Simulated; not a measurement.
# Mg3C: from a guess to a relaxed structure

Where does this trial cell of Mg3C go when cell and atoms are let free?

Computed with an electronic-structure code (DFT PBE, scalar-relativistic, plane waves, PAW, unless a step's input says otherwise).

## 1. The structure to begin with

The structure is cubic, space group Fm-3m (No. 225). Conventional cell: a = 6.523 Å, b = 6.523 Å, c = 6.523 Å, α = 90.00°, β = 90.00°, γ = 90.00°. Around Mg (site symmetry -43m) lie 4 Mg at 2.82 Å and 4 C at 2.82 Å. Mg (site symmetry m-3m) has 8 Mg at 2.82 Å as nearest neighbours. Around C (site symmetry m-3m) lie 8 Mg at 2.82 Å.

Structure file:

```cif
data_structure
_symmetry_space_group_name_H-M 'Fm-3m'
_symmetry_Int_Tables_number 225
_cell_length_a 6.5232
_cell_length_b 6.5232
_cell_length_c 6.5232
_cell_angle_alpha 90.000
_cell_angle_beta 90.000
_cell_angle_gamma 90.000
_cell_volume 277.57
loop_
_atom_site_label
_atom_site_type_symbol
_atom_site_symmetry_multiplicity
_atom_site_Wyckoff_symbol
_atom_site_fract_x
_atom_site_fract_y
_atom_site_fract_z
_atom_site_occupancy
Mg1 Mg 8 c 0.25000 0.75000 0.75000 1
Mg2 Mg 4 a 0.00000 0.00000 0.00000 1
C1 C 4 b 0.50000 0.00000 0.00000 1
```

Recipe of the guess: random cell by space group and Wyckoff sites (Fm-3m, No. 225). Lengths come from tabulated atomic sizes and are only a guess.

## 2. A first look at the guess

input.yaml

```yaml
crystal:
  lattice:
    - [0.0, 3.26159427, 3.26159427]
    - [3.26159427, 0.0, 3.26159427]
    - [3.26159427, 3.26159427, 0.0]
  atoms:
    - { symbol: Mg, position: [0.25, 0.25, 0.25] }
    - { symbol: Mg, position: [0.75, 0.75, 0.75] }
    - { symbol: Mg, position: [0.0, 0.0, 0.0] }
    - { symbol: C, position: [0.5, 0.5, 0.5] }
basis:
  ecutwfc: 420
kpoints:
  mp_grid: { grid: [4, 4, 4] }
hamiltonian:
  xc: pbe
scf:
  occupations: { method: gaussian, width: 0.1 }
  lower_state_search: "off"
output:
  forces: true
  stress: true
  eigenvalues: true
```

Run with:

```
$ dft run input.yaml --threads 1 --pin off --max-ram 2048MiB --backend cpu --events-out ev --progress --plain --runs-dir out
```

The log of the run, cut to the lines that bear on the results:

```text
Warning: RAYON_NUM_THREADS=1 ignored (pool sized by the plan → 1); use --threads N
[...]
Pseudopotentials: kind: paw
Pseudopotential: Mg, paw, valence charge 10, recommended cutoff 420 eV (normal), Mg.paw
Pseudopotential: C, paw, valence charge 4, recommended cutoff 420 eV (normal), C.paw
Functional definition: PBE
[...]
Crystal: 4 atoms, lattice volume = 69.394 Å³
Basis set: ecut = 420 eV, 1363 PW (Γ), exchange–correlation on 64×64×64 points (8 copies of the dense FFT grid, shifted against one another)
Bands: 21, of which v1, the nominal top of the filled ones, is band 17 counted from 1 (16 counted from 0)
Symmetry: 48 space group operations
Space group: Fm-3m (ITA 225), of the structure as read, at distance tolerance 4.1e-5 Å
[...]
SCF converged after 6 iterations
Free energy (F): -6018.418744 eV
[...]
E sigma→0 (E₀):  -6018.416090 eV
Entropy (-TS):   -0.005308 eV (-1.327 meV/atom)
Fermi energy:    6.903573 eV
[...]
--- Forces (eV/Å), atoms counted from 1 ---
  atom   1  Mg    -0.00000000     0.00000000     0.00000000
  atom   2  Mg    -0.00000000    -0.00000000    -0.00000000
  atom   3  Mg    -0.00000000     0.00000000    -0.00000000
  atom   4  C      0.00000000    -0.00000000    -0.00000000
[...]
--- Stress (GPa, compression-positive) ---
       -1.424901      -0.000000      -0.000000
        0.000000      -1.424901      -0.000000
        0.000000       0.000000      -1.424901
  P = ⅓ Tr σ = -1.4249 GPa (-14.249 kbar)
--- Band table (eV; the first three rows and the last of 8) ---
[... band rows left out ...]
[...]
```

Wall time 0.89 s (1 thread of Arm Neoverse V1, shared host); peak memory 0.28 GiB.

From the probe: pressure -1.4 GPa, largest force 0.00 eV/Å, gap on this mesh none (metal). A cheap, loose relaxation comes first.

## 3. Spin check on a coarse mesh

input.yaml, as its differences from that of step 2:

```diff
@@ -9,3 +9,3 @@
     - { symbol: Mg, position: [0.0, 0.0, 0.0] }
-    - { symbol: C, position: [0.5, 0.5, 0.5] }
+    - { symbol: C, position: [0.5, 0.5, 0.5], spin: 1.0 }
 basis:
@@ -23 +23,4 @@
   eigenvalues: true
+  populations: true
+magnetization:
+  spin_polarized: true
```

Run with:

```
$ dft run input.yaml --threads 1 --pin off --max-ram 2048MiB --backend cpu --events-out ev --progress --plain --runs-dir out
```

The log of the run, cut to the lines that bear on the results:

```text
[...]
SCF converged after 16 iterations
Magnetization: 0.0000 μB (17.0000 up, 17.0000 down)
Absolute magnetization: 0.0000 μB (∫|ρ↑−ρ↓|, with the PAW one-centre terms)
Spin contamination: 0.0000 ħ² per cell (⟨S²⟩ above its minimum at these occupations)
[...]
        0.000000      -1.424875      -0.000000
        0.000000       0.000000      -1.424875
  P = ⅓ Tr σ = -1.4249 GPa (-14.249 kbar)
--- Band table (eV; the first three rows and the last of 16) ---
[... band rows left out ...]
[...]
--- Löwdin populations: 4 sites ---
  site symbol       q [e]    m [muB]
     0     Mg      9.0877    -0.0000
     1     Mg      9.0877    -0.0000
     2     Mg      9.3940     0.0000
     3      C      5.6122     0.0000
  spilling = 0.024074 (of n_electrons = 34.000000)
```

Run time: 3.4 s. Hardware: 1 thread of Arm Neoverse V1, shared host; peak memory 0.28 GiB.

By site:

```tsv
atom	Löwdin electrons
Mg1	9.09
Mg2	9.09
Mg3	9.39
C4	5.61
```

The Löwdin counts miss 0.82 of the 34 electrons, which the atomic orbitals do not span, so they are no charges.

The same cell is solved with trial moments on C. The largest site moment that stays is 0.00 μB and the cell's total 0.00 μB. The workflow keeps spin only above 0.25 μB on a site, so the next run goes without spin.

## 4. Coarse relaxation

input.yaml, as its differences from that of step 3:

```diff
@@ -9,3 +9,3 @@
     - { symbol: Mg, position: [0.0, 0.0, 0.0] }
-    - { symbol: C, position: [0.5, 0.5, 0.5], spin: 1.0 }
+    - { symbol: C, position: [0.5, 0.5, 0.5] }
 basis:
@@ -23,4 +23,6 @@
   eigenvalues: true
-  populations: true
-magnetization:
-  spin_polarized: true
+relax:
+  adjacent_minimum: "off"
+  f_tol: 0.04
+  max_steps: 70
+  cell: { stress_tol: 0.4 }
```

Run with:

```
$ dft run input.yaml --threads 1 --pin off --max-ram 2048MiB --backend cpu --events-out ev --progress --plain --runs-dir out
```

The log of the run:

```text
Warning: RAYON_NUM_THREADS=1 ignored (pool sized by the plan → 1); use --threads N
Engine: dft, aarch64-unknown-linux-gnu
[... 4 set-up lines as earlier in the session ...]
  parameter kappa = 0.804
  parameter beta = 0.06672455060314922
  exchange = pbe_x(kappa = kappa, mu = beta*pi^2/3)
  correlation = pbe_c(beta = beta)
Crystal: 4 atoms, lattice volume = 69.394 Å³
Basis set: ecut = 420 eV, 1363 PW (Γ), exchange–correlation on 64×64×64 points (8 copies of the dense FFT grid, shifted against one another)
Bands: 21, of which v1, the nominal top of the filled ones, is band 17 counted from 1 (16 counted from 0)
[... 2 set-up lines as earlier in the session ...]
k-points: 8 of 64
Non-local potential: Mg, projectors of the file, l = 0: 3, l = 1: 2, l = 2: 1
Non-local potential: C, projectors of the file, l = 0: 2, l = 1: 2, l = 2: 1
PAW form: soft (Blöchl's): semilocal exchange-correlation on the pseudo side does not see the compensation charge
PAW one-centre angular grid: Mg, 110 points (default); XC on 64 Gauss nodes
PAW one-centre angular grid: C, 110 points (default); XC on 64 Gauss nodes
Initial density: superposition of atomic densities (neutral atoms: chi_scale 0, normalization atom), corrected by the library's trained network
Initial wavefunctions: pseudopotential atomic-orbital guess
Functional: x = pbe(κ = 0.804, μ = 0.2195149727645171), c = pbe(β = 0.06672455060314922)
SCF iter   1: F=—  HF=-6018.427974 eV  |F-HF|=—  |Δ(HF+E_count)|=         —  Δρ=5.17e-3  dr2=4.12e-2  ethr=1.77e-3  ⟨swp⟩=5.4  Hψ=740  notcnv=0
preconditioner: auto → none  [insulator: Δε(μ)=0.485 eV  Ē_g=6.192 eV  σ=0.100 eV  W_gap=0.50  n_scr=14 (ndim 8)  ℏωp=14.1 eV  f_vac=0.000  D(μ)=1.06/eV (n_scr^D=0)  ε∞_Penn≈6.2]
SCF iter   2: F=—  HF=-6018.419096 eV  |F-HF|=—  |Δ(HF+E_count)|=   8.88e-3  Δρ=1.34e-3  dr2=2.61e-3  ethr=1.21e-4  ⟨swp⟩=1.2  Hψ=234  notcnv=0
SCF iter   3: F=—  HF=-6018.418720 eV  |F-HF|=—  |Δ(HF+E_count)|=   3.76e-4  Δρ=2.03e-4  dr2=2.55e-5  ethr=7.67e-6  ⟨swp⟩=2.0  Hψ=191  notcnv=0
SCF iter   4: F=—  HF=-6018.418744 eV  |F-HF|=—  |Δ(HF+E_count)|=   2.45e-5  Δρ=6.71e-5  dr2=4.89e-6  ethr=7.49e-8  ⟨swp⟩=2.0  Hψ=209  notcnv=0
SCF iter   5: F=—  HF=-6018.418744 eV  |F-HF|=—  |Δ(HF+E_count)|=   5.30e-8  Δρ=1.34e-5  dr2=1.70e-7  ethr=1.44e-8  ⟨swp⟩=2.0  Hψ=186  notcnv=0
SCF iter   6: F=-6018.418744 eV  HF=-6018.418744 eV  |F-HF|=3.59e-9  |Δ(HF+E_count)|=   2.86e-8  Δρ=1.68e-6  dr2=4.83e-9  ethr=2.94e-10  ⟨swp⟩=4.6  Hψ=585  notcnv=0
SCF 1 converged in 6 iterations: F = -6018.418744 eV  dr2 = 4.83e-9
relax step   1: F+E_penalty+E_count = -6018.41874406 eV  Δ(F+E_penalty+E_count) = +0.000e0 eV  max|allowed force component| = 4.163e-17 eV/Å  Δτ_max = 0.0000 Å  P = -1.425 GPa  Ω = 69.394 Å³  (6 SCF iters, dr2 threshold 1.00e-7 eV, accepted)
Crystal: 4 atoms, lattice volume = 66.847 Å³
Basis set: ecut = 420 eV, 1291 PW (Γ), exchange–correlation on 64×64×64 points (8 copies of the dense FFT grid, shifted against one another)
Initial density: handed on by an earlier stage of this run
Initial wavefunctions: those handed on with the density
iter 1 solved again at ethr=1.39e-6 eV; its pass at ethr=3.10e-3 eV (dr2=4.73e-4 eV) is discarded
SCF iter   1: F=—  HF=-6018.427837 eV  |F-HF|=—  |Δ(HF+E_count)|=         —  Δρ=6.79e-4  dr2=4.80e-4  ethr=1.39e-6  ⟨swp⟩=1.4  Hψ=890  notcnv=0
preconditioner: auto → none  [insulator: Δε(μ)=0.588 eV  Ē_g=6.363 eV  σ=0.100 eV  W_gap=0.50  n_scr=14 (ndim 8)  ℏωp=14.4 eV  f_vac=0.000  D(μ)=1.07/eV (n_scr^D=8)  ε∞_Penn≈6.1]
SCF iter   2: F=—  HF=-6018.427617 eV  |F-HF|=—  |Δ(HF+E_count)|=   2.20e-4  Δρ=2.47e-4  dr2=4.28e-5  ethr=1.39e-6  ⟨swp⟩=2.0  Hψ=186  notcnv=0
SCF iter   3: F=—  HF=-6018.427591 eV  |F-HF|=—  |Δ(HF+E_count)|=   2.61e-5  Δρ=4.15e-5  dr2=8.53e-7  ethr=1.26e-7  ⟨swp⟩=2.0  Hψ=206  notcnv=0
iter 4 did not close the SCF: its close was put off for the readings that it lacked (scf_convergence_deferred on its scf_iter line)
SCF iter   4: F=-6018.427590 eV  HF=-6018.427590 eV  |F-HF|=4.80e-10  |Δ(HF+E_count)|=   8.07e-7  Δρ=5.58e-6  dr2=9.53e-9  ethr=2.51e-9  ⟨swp⟩=2.8  Hψ=293  notcnv=0
iter 5 did not close the SCF: its close was put off for the readings that it lacked (scf_convergence_deferred on its scf_iter line)
SCF iter   5: F=-6018.427590 eV  HF=-6018.427590 eV  |F-HF|=6.18e-10  |Δ(HF+E_count)|=   3.06e-9  Δρ=1.18e-6  dr2=4.80e-10  ethr=2.80e-11  ⟨swp⟩=2.0  Hψ=305  notcnv=0
SCF iter   6: F=-6018.427590 eV  HF=-6018.427590 eV  |F-HF|=1.00e-11  |Δ(HF+E_count)|=  6.73e-10  Δρ=1.80e-7  dr2=1.25e-11  ethr=1.41e-12  ⟨swp⟩=1.0  Hψ=401  notcnv=0
SCF 2 converged in 6 iterations: F = -6018.427590 eV  dr2 = 1.25e-11
relax step   2: F+E_penalty+E_count = -6018.42759044 eV  Δ(F+E_penalty+E_count) = -8.846e-3 eV  max|allowed force component| = 1.804e-16 eV/Å  Δτ_max = 0.0000 Å  P = +0.489 GPa  Ω = 66.847 Å³  energy of the carried Pulay correction = +9.628e-4 eV  (6 SCF iters, dr2 threshold 4.00e-7 eV, accepted)
Crystal: 4 atoms, lattice volume = 67.480 Å³
iter 1 solved again at ethr=4.98e-7 eV; its pass at ethr=3.10e-3 eV (dr2=1.69e-4 eV) is discarded
SCF iter   1: F=—  HF=-6018.428273 eV  |F-HF|=—  |Δ(HF+E_count)|=         —  Δρ=1.81e-4  dr2=3.60e-5  ethr=4.98e-7  ⟨swp⟩=2.0  Hψ=852  notcnv=0
preconditioner: auto → none  [insulator: Δε(μ)=0.577 eV  Ē_g=6.322 eV  σ=0.100 eV  W_gap=0.50  n_scr=14 (ndim 8)  ℏωp=14.3 eV  f_vac=0.000  D(μ)=1.06/eV (n_scr^D=8)  ε∞_Penn≈6.1]
SCF iter   2: F=—  HF=-6018.428273 eV  |F-HF|=—  |Δ(HF+E_count)|=   6.59e-7  Δρ=6.57e-5  dr2=3.16e-6  ethr=1.06e-7  ⟨swp⟩=2.0  Hψ=187  notcnv=0
iter 3 did not close the SCF: its close was put off for the readings that it lacked (scf_convergence_deferred on its scf_iter line)
SCF iter   3: F=-6018.428270 eV  HF=-6018.428270 eV  |F-HF|=6.27e-8  |Δ(HF+E_count)|=   3.18e-6  Δρ=9.84e-6  dr2=3.96e-8  ethr=9.30e-9  ⟨swp⟩=2.0  Hψ=245  notcnv=0
iter 4 did not close the SCF: its close was put off for the readings that it lacked (scf_convergence_deferred on its scf_iter line)
SCF iter   4: F=-6018.428270 eV  HF=-6018.428270 eV  |F-HF|=2.09e-11  |Δ(HF+E_count)|=   5.18e-8  Δρ=1.06e-6  dr2=6.90e-10  ethr=1.16e-10  ⟨swp⟩=2.0  Hψ=305  notcnv=0
iter 5 did not close the SCF: its close was put off for the readings that it lacked (scf_convergence_deferred on its scf_iter line)
SCF iter   5: F=-6018.428270 eV  HF=-6018.428270 eV  |F-HF|=9.09e-13  |Δ(HF+E_count)|=  2.88e-10  Δρ=2.94e-7  dr2=3.00e-11  ethr=2.03e-12  ⟨swp⟩=2.1  Hψ=265  notcnv=0
SCF iter   6: F=-6018.428270 eV  HF=-6018.428270 eV  |F-HF|=9.09e-13  |Δ(HF+E_count)|=  1.27e-11  Δρ=3.16e-8  dr2=4.98e-13  ethr=1.00e-12  ⟨swp⟩=1.0  Hψ=368  notcnv=0
SCF 3 converged in 6 iterations: F = -6018.428270 eV  dr2 = 4.98e-13
relax step   3: F+E_penalty+E_count = -6018.42827003 eV  Δ(F+E_penalty+E_count) = -6.796e-4 eV  max|allowed force component| = 9.425e-17 eV/Å  Δτ_max = 0.0000 Å  P = -0.018 GPa  Ω = 67.480 Å³  energy of the carried Pulay correction = +7.202e-4 eV  (6 SCF iters, dr2 threshold 4.00e-7 eV, accepted)
Initial wavefunctions: pseudopotential atomic-orbital guess (no wavefunctions were taken with the density)
iter 1 solved again at ethr=6.11e-7 eV; its pass at ethr=3.10e-3 eV (dr2=2.08e-4 eV) is discarded
SCF iter   1: F=—  HF=-6018.427536 eV  |F-HF|=—  |Δ(HF+E_count)|=         —  Δρ=4.95e-5  dr2=3.82e-7  ethr=6.11e-7  ⟨swp⟩=2.8  Hψ=1110  notcnv=0
eigensolver tolerance schedule: the retry pair's looser diagonalisation over-reported the residual by 543.32 of it (diagonalisation noise at 0.12 of the residual, at the tolerance the schedule requests for it); recorded, not acted on — ethr = c·dr2/N_el stays at c = 1.0e-1
preconditioner: auto → none  [insulator: Δε(μ)=0.577 eV  Ē_g=6.323 eV  σ=0.100 eV  W_gap=0.50  n_scr=14 (ndim 8)  ℏωp=14.3 eV  f_vac=0.000  D(μ)=1.07/eV (n_scr^D=8)  ε∞_Penn≈6.1]
SCF iter   2: F=—  HF=-6018.427552 eV  |F-HF|=—  |Δ(HF+E_count)|=   1.57e-5  Δρ=2.40e-5  dr2=4.99e-8  ethr=1.12e-9  ⟨swp⟩=2.0  Hψ=278  notcnv=0
iter 3 did not close the SCF: its close was put off for the readings that it lacked (scf_convergence_deferred on its scf_iter line)
SCF iter   3: F=-6018.427552 eV  HF=-6018.427552 eV  |F-HF|=1.08e-8  |Δ(HF+E_count)|=   3.01e-7  Δρ=4.28e-6  dr2=1.52e-9  ethr=1.47e-10  ⟨swp⟩=2.0  Hψ=209  notcnv=0
iter 4 did not close the SCF: its close was put off for the readings that it lacked (scf_convergence_deferred on its scf_iter line)
SCF iter   4: F=-6018.427552 eV  HF=-6018.427552 eV  |F-HF|=2.73e-12  |Δ(HF+E_count)|=   1.10e-8  Δρ=5.72e-7  dr2=5.84e-11  ethr=4.47e-12  ⟨swp⟩=2.1  Hψ=299  notcnv=0
iter 5 did not close the SCF: its close was put off for the readings that it lacked (scf_convergence_deferred on its scf_iter line)
SCF iter   5: F=-6018.427552 eV  HF=-6018.427552 eV  |F-HF|=2.73e-12  |Δ(HF+E_count)|=  3.73e-11  Δρ=1.04e-7  dr2=1.86e-12  ethr=1.00e-12  ⟨swp⟩=2.9  Hψ=319  notcnv=0
SCF iter   6: F=-6018.427552 eV  HF=-6018.427552 eV  |F-HF|=1.82e-12  |Δ(HF+E_count)|=  2.73e-12  Δρ=1.18e-8  dr2=3.61e-14  ethr=1.00e-12  ⟨swp⟩=2.0  Hψ=444  notcnv=0
SCF 4 converged in 6 iterations: F = -6018.427552 eV  dr2 = 3.61e-14
relax step   4: F+E_penalty+E_count = -6018.42755192 eV  Δ(F+E_penalty+E_count) = +7.181e-4 eV  max|allowed force component| = 5.551e-17 eV/Å  Δτ_max = 0.0000 Å  P = -0.032 GPa  Ω = 67.480 Å³  stress off target by 3.16e-2 GPa  SCF on the basis re-selected at this cell (its energy is not comparable with the rows above)  (6 SCF iters)
basis re-selected at this cell: Δ(F+E_penalty+E_count) = +7.181e-4 eV, ΔP = -0.013 GPa vs the last step (what re-selecting the basis moved, of the pressure what is left beyond the Pulay correction that the steps carried, after the strain that the cell walked since its last selection, with what the two solves' SCF thresholds leave and, on support functions, any second-order correction that the steps lacked; it is no measure of the basis error at this ecutwfc). This SCF's stress stands 3.16e-2 GPa from its target on what of the cell is left free (relax.cell.stress_tol is 4.00e-1 GPa) and its largest allowed force component is 5.55e-17 eV/Å (relax.f_tol is 4.00e-2 eV/Å): within both
SCF converged after 6 iterations
Free energy (F): -6018.427552 eV
Harris-Foulkes:  -6018.427552 eV  (|F-HF|=1.82e-12)
Internal energy: -6018.422225 eV  (E = F + TS)
E sigma→0 (E₀):  -6018.424888 eV
Entropy (-TS):   -0.005327 eV (-1.332 meV/atom)
Fermi energy:    7.182660 eV
--- Per-component energies (eV) ---
  E_band       = -1030.276258
  E_kinetic    = 302.367045
  E_local      = -4758.665086  (includes V_loc(G=0)·N_el)
  E_nonlocal   = 315.461725
  E_hartree    = 1683.041764
  E_xc         = -131.896022
  E_vxc        = -167.625538  (∫ρ·V_xc dr)
  E_paw        = -974.415914  (= ΣΔE_a)
  E_vpaw       = -87.897946  (= ΣTr[D̂ρ^β])
  E_aug_tail   = 0.000001  (compensation charges beyond the density's cutoff)
  E_ewald      = -2454.315739
  E_smearing   = -0.005327  (= −TS)
  E_closure    = -0.000000  (closes the sum)
  Σ components = -6018.427552   (vs F -6018.427552, Δ=0.00e0)
--- Forces (eV/Å), atoms counted from 1 ---
  atom   1  Mg     0.00000000     0.00000000     0.00000000
  atom   2  Mg     0.00000000     0.00000000    -0.00000000
  atom   3  Mg    -0.00000000     0.00000000    -0.00000000
  atom   4  C      0.00000000    -0.00000000    -0.00000000
  max |Σ_I F_I| component: 1.48e-16 eV/Å
--- Stress (GPa, compression-positive) ---
       -0.031551      -0.000000      -0.000000
       -0.000000      -0.031551      -0.000000
       -0.000000       0.000000      -0.031551
  P = ⅓ Tr σ = -0.0316 GPa (-0.316 kbar)
--- Band table (eV; the first three rows and the last of 8) ---
  k-point 0: bands = ["-69.0815", "-69.0760", "-69.0550", "-35.8473", "-35.8473", "-35.8473", "-35.8384", "-35.8384", "-35.8384", "-35.7946", "-35.7946", "-35.7946", "-3.3664", "3.5446", "5.7318", "5.7318", "5.7318", "9.1711", "9.1711", "9.1711", "10.8233"]
  k-point 1: bands = ["-69.0801", "-69.0764", "-69.0560", "-35.8525", "-35.8525", "-35.8520", "-35.8345", "-35.8345", "-35.8297", "-35.7991", "-35.7934", "-35.7934", "-2.9915", "2.3999", "5.5193", "5.5193", "5.7600", "8.8014", "8.8771", "8.8771", "10.6240"]
  k-point 2: bands = ["-69.0781", "-69.0772", "-69.0572", "-35.8559", "-35.8559", "-35.8485", "-35.8327", "-35.8324", "-35.8324", "-35.8000", "-35.7922", "-35.7922", "-2.4895", "1.3442", "5.3747", "5.3747", "5.4827", "8.1853", "8.1853", "8.7189", "11.2314"]
  k-point 7: bands = ["-69.0772", "-69.0772", "-69.0581", "-35.8659", "-35.8507", "-35.8507", "-35.8407", "-35.8245", "-35.8245", "-35.7976", "-35.7976", "-35.7904", "-2.2289", "2.8540", "2.8540", "3.0456", "7.1825", "7.7945", "9.2491", "9.2491", "11.4036"]
--- Relaxed structure (3 steps of the walk, 3 accepted, 1 SCFs on fresh bases) ---
  F+E_penalty+E_count = -6018.42755192 eV   max|allowed force component| = 5.551e-17 eV/Å   (the final SCF, on the basis selected at the relaxed cell)
  cell:  # Å, volume = 67.4797 Å³
    - [-1.7196880611022612e-34, 3.2313273214566314, 3.2313273214566314]
    - [3.2313273214566314, -1.0190744065791179e-34, 3.2313273214566314]
    - [3.2313273214566314, 3.2313273214566314, -3.248299670970938e-34]
  atoms:
    - { symbol: Mg, position: [0.25, 0.25, 0.25] }
    - { symbol: Mg, position: [0.7499999999999999, 0.7499999999999999, 0.7499999999999999] }
    - { symbol: Mg, position: [5.077604770268403e-34, -2.180522024495349e-34, -5.151415821642946e-34] }
    - { symbol: C, position: [0.5, 0.5, 0.5] }
```

It took 3.6 s on 1 thread of Arm Neoverse V1, shared host; peak memory 0.29 GiB.

The steps of the relaxation:

| step | energy from step 1 (eV/cell) | largest force component (eV/Å) | pressure (GPa) | volume (Å³) |
| --- | --- | --- | --- | --- |
| 1 | 0.0000 | 0.0000 | -1.42 | 69.39 |
| 2 | -0.0088 | 0.0000 | 0.49 | 66.85 |
| 3 | -0.0095 | 0.0000 | -0.02 | 67.48 |
| 4 | -0.0088 | 0.0000 | -0.03 | 67.48 |

Step 1 is the start. Step 4 repeats the geometry before it on a plane-wave basis chosen anew for that cell, so its energy need not be comparable with the rows above.

Lengths and angles in the start's conventional setting:

|  | before | after | change |
| --- | --- | --- | --- |
| a (Å) | 6.523 | 6.463 | -0.9 % |
| b (Å) | 6.523 | 6.463 | -0.9 % |
| c (Å) | 6.523 | 6.463 | -0.9 % |
| volume (Å³/atom) | 17.35 | 16.87 | -2.8 % |
| shortest distance (Å) | 2.825 | 2.798 | -0.9 % |
| space group (0.01 Å) | Fm-3m | Fm-3m | same |

Forces and stress were held to the start's 48 operations: a distortion of lower symmetry was not tested.

## 5. Coarse relaxation, continued

The end of the coarse run is made exact in the group found at a tolerance of 0.06 Å and reduced to its primitive cell.

input.yaml, as its differences from that of step 4:

```diff
@@ -2,5 +2,5 @@
   lattice:
-    - [0.0, 3.26159427, 3.26159427]
-    - [3.26159427, 0.0, 3.26159427]
-    - [3.26159427, 3.26159427, 0.0]
+    - [0.0, 3.2313273215, 3.2313273215]
+    - [3.2313273215, 0.0, 3.2313273215]
+    - [3.2313273215, 3.2313273215, 0.0]
   atoms:
@@ -13,3 +13,3 @@
 kpoints:
-  mp_grid: { grid: [4, 4, 4] }
+  mp_grid: { grid: [6, 6, 6] }
 hamiltonian:
```

Run with:

```
$ dft run input.yaml --threads 1 --pin off --max-ram 2048MiB --backend cpu --events-out ev --progress --plain --runs-dir out
```

The log of the run, cut to the lines that bear on the results:

```text
Warning: RAYON_NUM_THREADS=1 ignored (pool sized by the plan → 1); use --threads N
[...]
[... 4 set-up lines as earlier in the session ...]
[...]
Crystal: 4 atoms, lattice volume = 67.480 Å³
[...]
--- Relaxed structure (1 steps of the walk, 1 accepted, 1 SCFs on fresh bases) ---
  F+E_penalty+E_count = -6018.23371458 eV   max|allowed force component| = 4.626e-18 eV/Å   (the final SCF, on the basis selected at the relaxed cell)
  cell:  # Å, volume = 67.4797 Å³
    - [0.0, 3.2313273215, 3.2313273215]
    - [3.2313273215, 0.0, 3.2313273215]
    - [3.2313273215, 3.2313273215, 0.0]
  atoms:
    - { symbol: Mg, position: [0.25, 0.25, 0.25] }
    - { symbol: Mg, position: [0.75, 0.75, 0.75] }
    - { symbol: Mg, position: [0.0, 0.0, 0.0] }
    - { symbol: C, position: [0.5, 0.5, 0.5] }
```

It took 3.2 s on 1 thread of Arm Neoverse V1, shared host; peak memory 0.3 GiB.

Relaxation path:

| step | energy from step 1 (eV/cell) | largest force component (eV/Å) | pressure (GPa) | volume (Å³) |
| --- | --- | --- | --- | --- |
| 1 | 0.0000 | 0.0000 | 0.17 | 67.48 |
| 2 | 0.0000 | 0.0000 | 0.17 | 67.48 |

Step 1 is the start. Step 2 repeats the geometry before it on a plane-wave basis chosen anew for that cell, so its energy need not be comparable with the rows above.

Lengths and angles in the start's conventional setting:

|  | before | after | change |
| --- | --- | --- | --- |
| a (Å) | 6.463 | 6.463 | 0.0 % |
| b (Å) | 6.463 | 6.463 | 0.0 % |
| c (Å) | 6.463 | 6.463 | 0.0 % |
| volume (Å³/atom) | 16.87 | 16.87 | 0.0 % |
| shortest distance (Å) | 2.798 | 2.798 | 0.0 % |
| space group (0.01 Å) | Fm-3m | Fm-3m | same |

The run keeps the 48 symmetry operations of the start, so it could not have lowered the symmetry.

[end of part 1 of 2]
